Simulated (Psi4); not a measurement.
**SnCl2F2 (SMILES [F][Sn]([F])([Cl])[Cl]): wB97M-V/def2-SVP (core potential)**

What is the vertical ionisation energy of SnCl2F2 at wB97M-V/def2-SVP (core potential)? 

The calculation is run with Psi4 1.11.

11 further runs of the same task are left out: 10 that didn't finish, 1 set aside as unsound or not needed.

## Step 1: The structure to begin with

SnCl2F2 has 5 atoms, charge 0, and is taken as a singlet. As SMILES, `[F][Sn]([F])([Cl])[Cl]`. The coordinates come from a PBE0-D4/def2-TZVP relaxation.

Bond lengths: F1–Sn2 1.887 Å, Sn2–F3 1.887 Å, Sn2–Cl4 2.271 Å, Sn2–Cl5 2.271 Å. Angles: F1–Sn2–F3 105.5°, F1–Sn2–Cl4 109.3°, F1–Sn2–Cl5 109.3°, F3–Sn2–Cl4 109.2°, F3–Sn2–Cl5 109.2°, Cl4–Sn2–Cl5 114.0°.

## Step 2: The energy at wB97M-V/def2-SVP (core potential)

Contents of cl2f2sn.inp:

```
memory 2.2 GB

molecule {
  0 1
  F     -0.136000    -0.318500     1.871500
  Sn     0.031600    -0.036600     0.013600
  F      1.509000    -1.080200    -0.523100
  Cl    -1.837700    -0.793000    -1.030000
  Cl     0.483000     2.154700    -0.373400
  symmetry c1
  no_reorient
  no_com
}

set globals {
  puream true
  e_convergence 1e-09
  d_convergence 1e-08
  scf_type pk
  dft_radial_points 99
  dft_spherical_points 590
}

energy('wb97m-v/def2-SVP')
```

On the command line:

```bash
$ psi4 -i cl2f2sn.inp -o cl2f2sn.out -n 1
```

cl2f2sn.out:

```text
[...]
    !!!  WARNING: ECP capability is in beta. Please check occupations closely.  !!!
[...]
  Running in c1 symmetry.
[...]
  Nuclear repulsion =  435.160608896010217
[...]
  Multiplicity = 1
[...]
  Nalpha       = 37
  Nbeta        = 37
[...]
    Number of basis functions: 90
[...]
   @RKS iter   1: -1333.78305445248839   -1.80173e+00   6.80365e-03 DIIS/ADIIS
[...]
   @RKS iter  12: -1333.93046091858423   -3.86535e-12   4.21119e-09 DIIS
[...]
    Orbital Energies [Eh]
    ---------------------
    Doubly Occupied:
       1A   -101.878836     2A   -101.878808     3A    -24.905507
       4A    -24.905477     5A     -9.679315     6A     -9.679305
       7A     -7.390020     8A     -7.390010     9A     -7.382528
      10A     -7.382516    11A     -7.382511    12A     -7.382504
      13A     -5.359454    14A     -3.692180    15A     -3.691013
      16A     -3.690410    17A     -1.319686    18A     -1.307023
      19A     -1.256993    20A     -1.248785    21A     -1.248297
      22A     -1.227842    23A     -1.198980    24A     -0.976485
      25A     -0.960276    26A     -0.669201    27A     -0.567166
      28A     -0.559494    29A     -0.558367    30A     -0.525921
      31A     -0.518720    32A     -0.516755    33A     -0.491659
      34A     -0.465732    35A     -0.463689    36A     -0.456583
[...]
  @RKS Final Energy: -1333.93046091858423
   => Energetics <=
    Nuclear Repulsion Energy =            435.1606088960102170
    One-Electron Energy =               -2792.3473706970589774
    Two-Electron Energy =                1094.7914357133129215
    DFT Exchange-Correlation Energy =     -71.8327921505480020
    Empirical Dispersion Energy =           0.0000000000000000
    VV10 Nonlocal Energy =                  0.2976573196995425
    Total Energy =                      -1333.9304609185842310
[...]
 Multipole Moments:
 ------------------------------------------------------------------------------------
     Multipole            Electronic (a.u.)      Nuclear  (a.u.)        Total (a.u.)
 ------------------------------------------------------------------------------------
 L = 1.  Multiply by 2.5417464519 to convert [e a0] to [Debye]
 Dipole X            :         18.5270925          -18.8551204           -0.3280279
 Dipole Y            :        -18.1030361           18.4350342            0.3319981
 Dipole Z            :         21.2557189          -21.5863415           -0.3306227
 Magnitude           :                                                    0.5719584
[...]
```

It took 42 s on 1 thread of Intel Xeon 6975P-C (Granite Rapids), shared host; peak memory 1 GiB.

## Step 3: The doublet cation, same level

Contents of run.py:

```python
import psi4

psi4.set_memory('2200 MB')
psi4.set_num_threads(1)
psi4.core.set_output_file('output.dat', False)

m = psi4.geometry("""
1 2
F     -0.25700275    -0.60187777     3.53662244
Sn     0.05971535    -0.06916398     0.02570028
F      2.85159672    -2.04128216    -0.98851574
Cl    -3.47274970    -1.49855282    -1.94641791
Cl     0.91273772     4.07179288    -0.70562373
units au
symmetry c1
""")

psi4.set_options({
    'basis': 'def2-SVP',
    'reference': 'uks',
    'puream': True,
    'e_convergence': 1e-09,
    'd_convergence': 1e-08,
    'scf_type': 'pk',
    'dft_radial_points': 99,
    'dft_spherical_points': 590,
    'maxiter': 100,
})

result, w = psi4.energy('WB97M-V', molecule=m, return_wfn=True)
print('E =', round(result, 9))
```

On the command line:

```bash
$ python run.py
```

output.dat:

```text
[...]
    !!!  WARNING: ECP capability is in beta. Please check occupations closely.  !!!
[...]
  Running in c1 symmetry.
[...]
  Nuclear repulsion =  435.160609086283159
[...]
  Multiplicity = 2
[...]
  Nalpha       = 37
  Nbeta        = 36
[...]
    Number of basis functions: 90
[...]
   @UKS iter   1: -1333.29789074671407   -1.32918e+00   6.85206e-03 DIIS/ADIIS
[...]
   @UKS iter  36: -1333.46280011943145   -2.97860e-11   5.59323e-09 DIIS
[...]
   @S^2 Observed:                7.642007549E-01
[...]
    Orbital Energies [Eh]
    ---------------------
    Alpha Occupied:
       1A   -102.167212     2A   -102.167143     3A    -25.095814
       4A    -25.095786     5A     -9.965601     6A     -9.965539
       7A     -7.680396     8A     -7.680328     9A     -7.671619
      10A     -7.671557    11A     -7.665742    12A     -7.665680
      13A     -5.579440    14A     -3.914044    15A     -3.910847
      16A     -3.908401    17A     -1.521243    18A     -1.508570
      19A     -1.480131    20A     -1.468305    21A     -1.467561
      22A     -1.433496    23A     -1.400501    24A     -1.247119
      25A     -1.232973    26A     -0.889038    27A     -0.781799
      28A     -0.777362    29A     -0.760163    30A     -0.735332
      31A     -0.732501    32A     -0.719697    33A     -0.708313
      34A     -0.708212    35A     -0.705895    36A     -0.702581
[...]
  @UKS Final Energy: -1333.46280011943145
   => Energetics <=
    Nuclear Repulsion Energy =            435.1606090862831593
    One-Electron Energy =               -2774.8461920365284641
    Two-Electron Energy =                1077.5410867882126240
    DFT Exchange-Correlation Energy =     -71.6133354894556788
    Empirical Dispersion Energy =           0.0000000000000000
    VV10 Nonlocal Energy =                  0.2950315320568695
    Total Energy =                      -1333.4628001194314493
[...]
 Multipole Moments:
 ------------------------------------------------------------------------------------
     Multipole            Electronic (a.u.)      Nuclear  (a.u.)        Total (a.u.)
 ------------------------------------------------------------------------------------
 L = 1.  Multiply by 2.5417464519 to convert [e a0] to [Debye]
 Dipole X            :          7.0785449           -8.1149821           -1.0364372
 Dipole Y            :         -7.1643533            8.2122981            1.0479448
 Dipole Z            :          7.1443738           -8.1894411           -1.0450673
 Magnitude           :                                                    1.8068083
[...]
```

On the terminal:

```text
E = -1333.462800119
```

Wall time 2 min (1 thread of Intel Xeon 6975P-C (Granite Rapids), shared host); peak memory 1 GiB.

## Step 4: Outcome

At wB97M-V/def2-SVP (core potential):

```
                                          quantity           value
                     singlet SnCl2F2: total energy  -1333.93046 Eh
                    singlet SnCl2F2: dipole moment          1.45 D
                      singlet SnCl2F2: HOMO energy       -12.29 eV
                      singlet SnCl2F2: LUMO energy        -0.93 eV
                    singlet SnCl2F2: HOMO–LUMO gap        11.36 eV
                      doublet cation: total energy  -1333.46280 Eh
doublet cation: HOMO energy (highest over α and β)       -17.80 eV
 doublet cation: LUMO energy (lowest over α and β)       -13.13 eV
                              doublet cation: ⟨S²⟩           0.764
vertical ionisation energy (to the doublet cation)       12.726 eV
```

Removing an electron at fixed nuclei costs 12.73 eV (293 kcal/mol). −ε(HOMO) before ionisation, 12.29 eV, is 0.43 eV below this ionisation energy.
